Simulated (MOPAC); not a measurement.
**PM6 run of C3H8AlF (SMILES C[CH2][Al]([CH3])[F])**

Aim: the vertical ionisation energy of C3H8AlF at PM6, from 2 runs. 

The calculation is run with MOPAC 23.2.5.

3 further runs of the same task are left out: 3 set aside as unsound or not needed.

### 1 The molecule

The species is C3H8AlF (13 atoms), meant as a singlet with charge 0. SMILES: `C[CH2][Al]([CH3])[F]`. Geometry: optimised at PM6. This is one conformer, not always the lowest.

Bond lengths: C1–C2 1.514 Å, C2–Al3 1.936 Å, Al3–C4 1.934 Å, Al3–F5 1.646 Å, C1–H6 1.100 Å, C1–H7 1.098 Å, C1–H8 1.098 Å, C2–H9 1.105 Å, C2–H10 1.105 Å, C4–H11 1.092 Å, C4–H12 1.091 Å, C4–H13 1.091 Å. Some angles: C1–C2–Al3 109.7°, C2–Al3–C4 127.6°, C2–Al3–F5 115.6°, C4–Al3–F5 116.8°, C1–C2–H9 112.0°, C1–C2–H10 112.0°, Al3–C2–H9 108.3°, Al3–C2–H10 108.3°, C2–C1–H6 110.3°, C2–C1–H7 113.1°.

### 2 Vibrational wavenumbers at PM6

File calc.mop:

```
PM6 THERMO FORCE AUX(PRECISION=6) THREADS=1
PM6 frequencies

C     -1.269398 1     0.840752 1     0.770622 1
C     -0.255261 1     1.370063 1    -0.220846 1
Al     0.931811 1    -0.058615 1    -0.765533 1
C      0.929435 1    -1.893278 1    -0.152209 1
F      2.070958 1     0.348256 1    -1.881439 1
H     -1.947139 1     1.646355 1     1.089540 1
H     -0.810762 1     0.444834 1     1.686349 1
H     -1.907367 1     0.050542 1     0.353336 1
H     -0.736990 1     1.784464 1    -1.124593 1
H      0.356196 1     2.184693 1     0.207168 1
H      1.765952 1    -2.433746 1    -0.600492 1
H     -0.006860 1    -2.374444 1    -0.440535 1
H      1.020916 1    -1.918501 1     0.934890 1
```

Run with:

```console
$ mopac calc.mop
```

calc.out:

```text
MOPAC v23.2.5
PM6 CALCULATION RESULTS
[...]
           Empirical Formula: C3 H8 Al F  =    13 atoms
      MOLECULAR POINT GROUP   :   Cs
[...]
 DIPOLE           X         Y         Z       TOTAL
 POINT-CHG.    -2.375    -0.350    -0.061     2.402
 HYBRID         0.024     0.044     0.004     0.050
 SUM           -2.352    -0.306    -0.058     2.372
          GRADIENT NORM =   0.09233
[...]
          ZERO POINT ENERGY      62.334 KCAL/MOL
[...]
 FREQUENCY            75.11         C  1 -- C  2         +25.4% (829.4%)      0.0%
[...]
 FREQUENCY           153.85         Al 3 -- C  4         +14.8% (358.9%)      2.2%
[...]
 FREQUENCY          2717.59         C  4 -- H 13         +41.3% ( 66.1%)     96.8%
[...]
 FREQUENCY          2766.03         C  2 -- H  9         +47.3% ( 67.8%)     97.4%
[...]
 FREQUENCY          2794.24         C  4 -- H 12         +23.8% ( 47.1%)     95.1%
[...]
 FREQUENCY          2795.24         C  1 -- H  8         +24.9% ( 48.2%)     94.8%
[...]
   TEMP. (K)   PARTITION FUNCTION   H.O.F.    ENTHALPY  HEAT CAPACITY ENTROPY
                                   KCAL/MOL   CAL/MOLE    CAL/K/MOL  CAL/K/MOL
 298.00  VIB.     0.3632D+02                  2676.2379    17.9414    16.1193
         ROT.     0.1774D+06                   888.2803     2.9808    26.9986
         INT.     0.6443D+07                  3564.5182    20.9222    43.1178
         TRA.     0.8265D+27                  1480.4672     4.9680    39.4042
         TOT.                     -124.999    5044.9854    25.8903    82.5221
 200.00  VIB.     0.8197D+01                  1207.6905    12.2231    10.2191
         ROT.     0.9754D+05                   596.1613     2.9808    25.8099
[...]
           FORCE CONSTANT IN CARTESIAN COORDINATES (Millidynes/A)
    ATOM   CHEMICAL       X               Y               Z
   NUMBER   SYMBOL  FORCE CONSTANT  FORCE CONSTANT  FORCE CONSTANT
      1       C        7.420420        6.168204        6.294125
      2       C        7.458826        6.582214        5.832948
      3      Al        7.863723        7.689243        1.396486
      4       C        6.180137        6.384841        5.846108
      5       F        6.000090        0.352474        0.091165
      6       H        1.174356        3.662525        0.536941
      7       H        1.311320        1.267780        2.939161
      8       H        1.405270        1.341560        2.771432
      9       H        1.222412        1.445284        2.874165
     10       H        1.309505        1.524286        2.708070
[...]
 * JOB ENDED NORMALLY *
[...]
```

Run time: 0.24 s. Hardware: 1 thread of Arm Neoverse V2, shared host.

### 3 The doublet cation: the energy at PM6

File run.mop:

```
PM6 UHF 1SCF DOUBLET DISP CHARGE=1 AUX(PRECISION=6) T=10M THREADS=1
PM6 energy

C     -1.269398 +1     0.840752 +1     0.770622 +1
C     -0.255261 +1     1.370063 +1    -0.220846 +1
Al     0.931811 +1    -0.058615 +1    -0.765533 +1
C      0.929435 +1    -1.893278 +1    -0.152209 +1
F      2.070958 +1     0.348256 +1    -1.881439 +1
H     -1.947139 +1     1.646355 +1     1.089540 +1
H     -0.810762 +1     0.444834 +1     1.686349 +1
H     -1.907367 +1     0.050542 +1     0.353336 +1
H     -0.736990 +1     1.784464 +1    -1.124593 +1
H      0.356196 +1     2.184693 +1     0.207168 +1
H      1.765952 +1    -2.433746 +1    -0.600492 +1
H     -0.006860 +1    -2.374444 +1    -0.440535 +1
H      1.020916 +1    -1.918501 +1     0.934890 +1
```

Run with:

```console
$ mopac run.mop
```

run.out, cut to the lines that bear on the results:

```text
MOPAC v23.2.5
PM6 CALCULATION RESULTS
[...]
           Empirical Formula: C3 H8 Al F  =    13 atoms
      MOLECULAR POINT GROUP   :   Cs
[...]
     SCF FIELD WAS ACHIEVED
[...]
                              SUM =        102.56355 KCAL/MOL = FINAL HEAT OF FORMATION
          TOTAL ENERGY            =       -991.92492 EV
          ELECTRONIC ENERGY       =      -2985.34451 EV
          CORE-CORE REPULSION     =       1993.41958 EV
          COSMO AREA              =        134.32 SQUARE ANGSTROMS
          COSMO VOLUME            =        126.23 CUBIC ANGSTROMS
          IONIZATION POTENTIAL    =         16.199113 EV
          ALPHA SOMO LUMO (EV)    =        -16.414 -2.933
          BETA  SOMO LUMO (EV)    =        -16.199 -9.498
          NO. OF ALPHA ELECTRONS  =         15
          NO. OF BETA  ELECTRONS  =         14
          MOLECULAR WEIGHT        =         90.0761         POINT GROUP:  Cs
[...]
                             CARTESIAN COORDINATES
   1    C       -1.269398000     0.840752000     0.770622000
[...]
              NET ATOMIC CHARGES AND DIPOLE CONTRIBUTIONS
  ATOM NO.   TYPE          CHARGE      No. of ELECS.   s-Pop       p-Pop       d-Pop
    1          C          -0.444906        4.4449     1.08648     3.35842
    2          C          -0.299077        4.2991     1.15812     3.14096
    3         Al           1.128327        1.8717     0.85351     0.93683     0.08133
    4          C          -0.678120        4.6781     1.12845     3.54967
    5          F          -0.402440        7.4024     1.96538     5.43706
    6          H           0.251637        0.7484     0.74836
    7          H           0.197332        0.8027     0.80267
    8          H           0.197211        0.8028     0.80279
    9          H           0.218334        0.7817     0.78167
   10          H           0.217884        0.7821     0.78212
   11          H           0.221264        0.7787     0.77874
   12          H           0.197273        0.8027     0.80273
[...]
 DIPOLE           X         Y         Z       TOTAL
 POINT-CHG.    -4.338     0.954     3.403     5.595
 HYBRID        -0.121     0.413    -0.033     0.432
 SUM           -4.459     1.367     3.369     5.753
[...]
                    (S**2)  =    0.758310
[...]
 * JOB ENDED NORMALLY *
[...]
```

Wall time 0.04 s (1 thread of Arm Neoverse V2, shared host).

### 4 Results

Level: PM6.

```
                                          quantity            value
                     run 2, PM6: heat of formation  -125.0 kcal/mol
            run 2, PM6: lowest harmonic wavenumber          75 cm⁻¹
           run 2, PM6: highest harmonic wavenumber        2795 cm⁻¹
                     run 2, PM6: zero-point energy     260.8 kJ/mol
                      doublet cation: total energy     -36.45257 Eh
        doublet cation: HOMO energy (over α and β)        -16.20 eV
        doublet cation: LUMO energy (over α and β)         -9.50 eV
                 doublet cation: heat of formation   102.6 kcal/mol
                              doublet cation: ⟨S²⟩            0.758
vertical ionisation energy (to the doublet cation)         9.868 eV
```

Removing an electron at fixed nuclei costs 9.87 eV (228 kcal/mol). All 33 modes (run 2, PM6) are real, so the shape is a minimum at this level.
